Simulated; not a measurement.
# HfGeRu: from a guess to a relaxed structure, part 2 of 2

Where does this trial cell of HfGeRu go when cell and atoms are let free?

DFT PBE, scalar-relativistic, plane waves, PAW. The steps go on from the part before.

### 5 Spin check on a coarse mesh

Input file input.yaml:

```yaml
crystal:
  lattice:
    - [2.7925924927, 0.0, 0.0]
    - [0.0, 4.6231818739, 0.0]
    - [0.0, 0.0, 5.2717219401]
  atoms:
    - { symbol: Hf, position: [0.0, 0.5, 0.0] }
    - { symbol: Ge, position: [0.0, 0.5, 0.5] }
    - { symbol: Ru, position: [0.0, 0.0, 0.5], spin: 1.0 }
basis:
  ecutwfc: 420
kpoints:
  mp_grid: { grid: [6, 4, 4] }
hamiltonian:
  xc: pbe
scf:
  occupations: { method: gaussian, width: 0.1 }
  lower_state_search: "off"
output:
  forces: true
  stress: true
  eigenvalues: true
  populations: true
magnetization:
  spin_polarized: true
```

On the command line:

```
dft run input.yaml --threads 1 --pin off --max-ram 2560MiB --backend cpu --events-out ev --progress --plain --runs-dir out
```

The log of the run, shortened:

```text
[...]
SCF converged after 18 iterations
Magnetization: 0.4125 μB (28.2063 up, 27.7937 down)
Absolute magnetization: 0.4926 μB (∫|ρ↑−ρ↓|, with the PAW one-centre terms)
Spin contamination: 0.0190 ħ² per cell (⟨S²⟩ above its minimum at these occupations)
Per-site moments (μB) at R_I (Å): [(0.0033470003014358825, 1.087292650145625), (0.00388696770294174, 0.9535312614918751), (0.3397121242433479, 0.9535312614918751)]
Free energy (F): -25891.994116 eV
[...]
E sigma→0 (E₀):  -25891.986231 eV
Entropy (-TS):   -0.015771 eV (-5.257 meV/atom)
Fermi energy:    13.237690 eV
[...]
--- Forces (eV/Å), atoms counted from 1 ---
  atom   1  Hf     0.00000000     0.00000000     0.00000000
  atom   2  Ge    -0.00000000     0.00000000     0.00000000
  atom   3  Ru    -0.00000000     0.00000000     0.00000000
[...]
--- Stress (GPa, compression-positive) ---
       -0.473599       0.000000       0.000000
        0.000000       0.873904       0.000000
        0.000000       0.000000      -0.032893
  P = ⅓ Tr σ = 0.1225 GPa (1.225 kbar)
--- Band table (eV; the first three rows and the last of 72) ---
[...]
--- Löwdin populations: 3 sites ---
  site symbol       q [e]    m [muB]
     0     Hf     25.6370    -0.0078
     1     Ge     14.1739     0.0129
     2     Ru     16.0019     0.4137
  spilling = 0.003341 (of n_electrons = 56.000000)
```

It took 21 s on 1 thread of Intel Xeon Platinum 8259CL at 2.50GHz (Skylake/Cascade Lake), shared host; peak memory 0.49 GiB.

Per atom:

```csv
atom,moment in the atom's sphere (μB),Löwdin electrons
Hf1,0.00,25.64
Ge2,0.00,14.17
Ru3,0.34,16.00
```

The Löwdin counts miss 0.19 of the 56 electrons, which the atomic orbitals do not span, so they are no charges.

The same cell is solved with trial moments on Ru. The largest site moment that stays is 0.34 μB and the cell's total 0.41 μB. The workflow keeps spin only above 0.25 μB on a site, so spin is kept from here on.

### 6 Relaxation on the finer mesh

The end of the coarse run is made exact in the group found at a tolerance of 0.06 Å and reduced to its primitive cell.

Input file input.yaml:

```yaml
crystal:
  lattice:
    - [2.7925924927, 0.0, 0.0]
    - [0.0, 4.6231818739, 0.0]
    - [0.0, 0.0, 5.2717219401]
  atoms:
    - { symbol: Hf, position: [0.0, 0.5, 0.0] }
    - { symbol: Ge, position: [0.0, 0.5, 0.5] }
    - { symbol: Ru, position: [0.0, 0.0, 0.5], spin: 0.37 }
basis:
  ecutwfc: 420
kpoints:
  mp_grid: { grid: [16, 10, 10] }
hamiltonian:
  xc: pbe
scf:
  occupations: { method: gaussian, width: 0.1 }
output:
  forces: true
  stress: true
  eigenvalues: true
  populations: true
  write_density: true
  write_potential: true
  elf: true
  volumetric_format: npy
magnetization:
  spin_polarized: true
relax:
  adjacent_minimum: "off"
  f_tol: 0.01
  max_steps: 80
  cell: { stress_tol: 0.05 }
```

On the command line:

```
dft run input.yaml --threads 1 --pin off --max-ram 2560MiB --backend cpu --events-out ev --progress --plain --runs-dir out
```

The log of the run, shortened:

```text
Warning: RAYON_NUM_THREADS=1 ignored (pool sized by the plan → 1); use --threads N
[...]
[... 5 set-up lines as earlier in the session ...]
[...]
Crystal: 3 atoms, lattice volume = 68.061 Å³
Basis set: ecut = 420 eV, 1307 PW (Γ), exchange–correlation on 40×64×72 points (8 copies of the dense FFT grid, shifted against one another)
Bands: 34, of which v1, the nominal top of the filled ones, is band 28 counted from 1 (27 counted from 0)
[... 1 set-up line as earlier in the session ...]
Space group: Pmmm (ITA 47), of the structure as read, at distance tolerance 4.1e-5 Å
Magnetic group: BNS 47.249 (UNI 347), of the structure as read, at distance tolerance 4.1e-5 Å
[...]
--- Stress (GPa, compression-positive) ---
       -0.001995       0.000000      -0.000000
        0.000000      -0.017813      -0.000000
       -0.000000      -0.000000       0.023541
  P = ⅓ Tr σ = 0.0012 GPa (0.012 kbar)
--- Band table (eV; the first three rows and the last of 648) ---
[...]
--- Relaxed structure (5 steps of the walk, 4 accepted, 1 SCFs on fresh bases) ---
  F+E_penalty+E_count = -25891.98010456 eV   max|allowed force component| = 6.349e-29 eV/Å   (the final SCF, on the basis selected at the relaxed cell)
  cell:  # Å, volume = 67.3997 Å³
    - [2.749934909429211, 0.0, 0.0]
    - [0.0, 4.655733087563867, 0.0]
    - [0.0, 0.0, 5.264385890598069]
  atoms:
    - { symbol: Hf, position: [0.0, 0.49999999999999994, 0.0] }
    - { symbol: Ge, position: [0.0, 0.49999999999999994, 0.5] }
    - { symbol: Ru, position: [0.0, 0.0, 0.5] }
--- Löwdin populations: 3 sites ---
  site symbol       q [e]    m [muB]
     0     Hf     25.6604    -0.0065
     1     Ge     14.1819     0.0080
     2     Ru     15.9791     0.3229
  spilling = 0.003191 (of n_electrons = 56.000000)
```

It took 14 min on 1 thread of Intel Xeon Platinum 8259CL at 2.50GHz (Skylake/Cascade Lake), shared host; peak memory 1.2 GiB.

Relaxation path:

| step | E - E(step 1) (eV/cell) | largest force component (eV/Å) | pressure (GPa) | volume (Å³) |
| --- | --- | --- | --- | --- |
| 1 | 0.0000 | 0.0000 | -0.50 | 68.06 |
| 2 | -0.0047 | 0.0000 | 0.81 | 66.93 |
| 3 | -0.0039 | 0.0000 | -0.53 | 67.68 |
| 4 | -0.0065 | 0.0000 | 0.00 | 67.40 |
| 5 | -0.0065 | 0.0000 | 0.00 | 67.40 |
| 6 | -0.0064 | 0.0000 | 0.00 | 67.40 |

Step 1 is the start. Step 6 repeats the geometry before it on a plane-wave basis chosen anew for that cell, so its energy need not be comparable with the rows above. Step 3 was tried and not accepted.

|  | before | after | change |
| --- | --- | --- | --- |
| a (Å) | 2.793 | 2.750 | -1.5 % |
| b (Å) | 4.623 | 4.656 | +0.7 % |
| c (Å) | 5.272 | 5.264 | -0.1 % |
| volume (Å³/atom) | 22.69 | 22.47 | -1.0 % |
| shortest distance (Å) | 2.312 | 2.328 | +0.7 % |
| space group (0.01 Å) | Pmmm | Pmmm | same |

Forces and stress were held to the start's 8 operations: a distortion of lower symmetry was not tested.

Site by site:

```csv
atom,moment in the atom's sphere (μB),Löwdin electrons
Hf1,0.00,25.66
Ge2,0.00,14.18
Ru3,0.27,15.98
```

The Löwdin counts miss 0.18 of the 56 electrons, which the atomic orbitals do not span, so they are no charges.

Density in a lattice plane of the grid's cell (edges 4.66 and 5.26 Å, at 0.000 of the third edge), which holds Hf and Ge and Ru.

Ten even steps from '0' (0.04 e/Å³) to '9' (50.56 e/Å³):
```
0000000002454200000000
0000000001121100000000
0000000000000000000000
0000000000000000000000
0000000000000000000000
0000000000000000000000
0000000000000000000000
1100000000000000000001
1110000000353000000011
1110000001696100000011
1110000000353000000011
1100000000000000000001
0000000000000000000000
0000000000000000000000
0000000000000000000000
0000000000000000000000
0000000000000000000000
0000000001121100000000
0000000002454200000000
0000000013575310000000
```
Columns run along the first of these edges and rows up along the second, over one cell in 22 and 20 even steps from the bottom left corner. Atoms in the plane (fractional): Hf at (0.50, 0.00), Ge at (0.50, 0.50), Ru at (0.00, 0.50).

ELF in the same plane.

Ten even steps from '0' (0.02) to '9' (0.85):
```
2211001589999985100112
2221101368999863101122
3333211125666521112333
3334332222232222233433
3333445444444444544333
4432345666656666543234
6643235665545566532346
8775335553222355533577
5676434531000135434676
2477434530020035434774
5676434531000135434676
8775335553222355533577
6643235665545566532346
4432345666656666543234
3333445444444444544333
3334332222232222233433
3333211125666521112333
2221101368999863101122
2211001589999985100112
1110002699989996200011
```
Columns run along the first of these edges and rows up along the second, over one cell in 22 and 20 even steps from the bottom left corner. Atoms in the plane (fractional): Hf at (0.50, 0.00), Ge at (0.50, 0.50), Ru at (0.00, 0.50).

Both are smooth fields of the valence electrons: close to the nuclei they are not physical.

Spin density (up less down) in a lattice plane of the grid's cell (edges 4.66 and 5.26 Å, at 0.000 of the third edge), which holds Hf and Ge and Ru.

Values in e/Å³, 12 rows by 10 columns:
```
0.00 0.00 0.00 0.00 0.00 0.00 0.00 0.00 0.00 0.00
0.00 0.00 0.00 0.00 0.00 0.00 0.00 0.00 0.00 0.00
0.00 0.00 0.00 0.00 0.00 0.00 0.00 0.00 0.00 0.00
0.01 0.01 0.00 0.00 0.00 0.00 0.00 0.00 0.00 0.01
0.01 0.04 0.01 0.00 0.00 0.00 0.00 0.00 0.01 0.04
0.16 0.04 0.00 0.00 0.00 0.00 0.00 0.00 0.00 0.04
0.01 0.04 0.01 0.00 0.00 0.00 0.00 0.00 0.01 0.04
0.01 0.01 0.00 0.00 0.00 0.00 0.00 0.00 0.00 0.01
0.00 0.00 0.00 0.00 0.00 0.00 0.00 0.00 0.00 0.00
0.00 0.00 0.00 0.00 0.00 0.00 0.00 0.00 0.00 0.00
0.00 0.00 0.00 0.00 0.00 0.00 0.00 0.00 0.00 0.00
0.00 0.00 0.00 0.00 0.00 0.00 0.00 0.00 0.00 0.00
```
Columns run along the first of these edges and rows up along the second, over one cell in 10 and 12 even steps from the bottom left corner. Atoms in the plane (fractional): Hf at (0.50, 0.00), Ge at (0.50, 0.50), Ru at (0.00, 0.50).

Maxima of ELF outside the ion cores: 0.61 beside Ge, off the lines to its neighbours, 1.3 Å from Ge.

### 7 Summary of results

What follows sums up all 2 parts. Changes of volume or cell count from the first structure of part 1.

```
                              quantity                                                                      value
symmetry at the end (tolerance 0.05 Å)                                                  space group Pmmm (No. 47)
                     conventional cell  a = 2.750 Å, b = 4.656 Å, c = 5.264 Å, α = 90.00°, β = 90.00°, γ = 90.00°
                                volume                                                              22.47 Å³/atom
              energy over the elements                                                              +1.02 eV/atom
                       gap on the mesh                                                               none (metal)
                          total moment                                                               0.32 μB/cell
```

What this shows: The space group Pmmm (No. 47) is kept, and the volume per atom grows by 6.7 % from the first guess. The formation energy is positive, so the separate elements lie lower. No finished test with a distortion of lower symmetry is shown, so the end may be a saddle point. The runs treat Hf without spin-orbit coupling. Other magnetic orders were not searched.
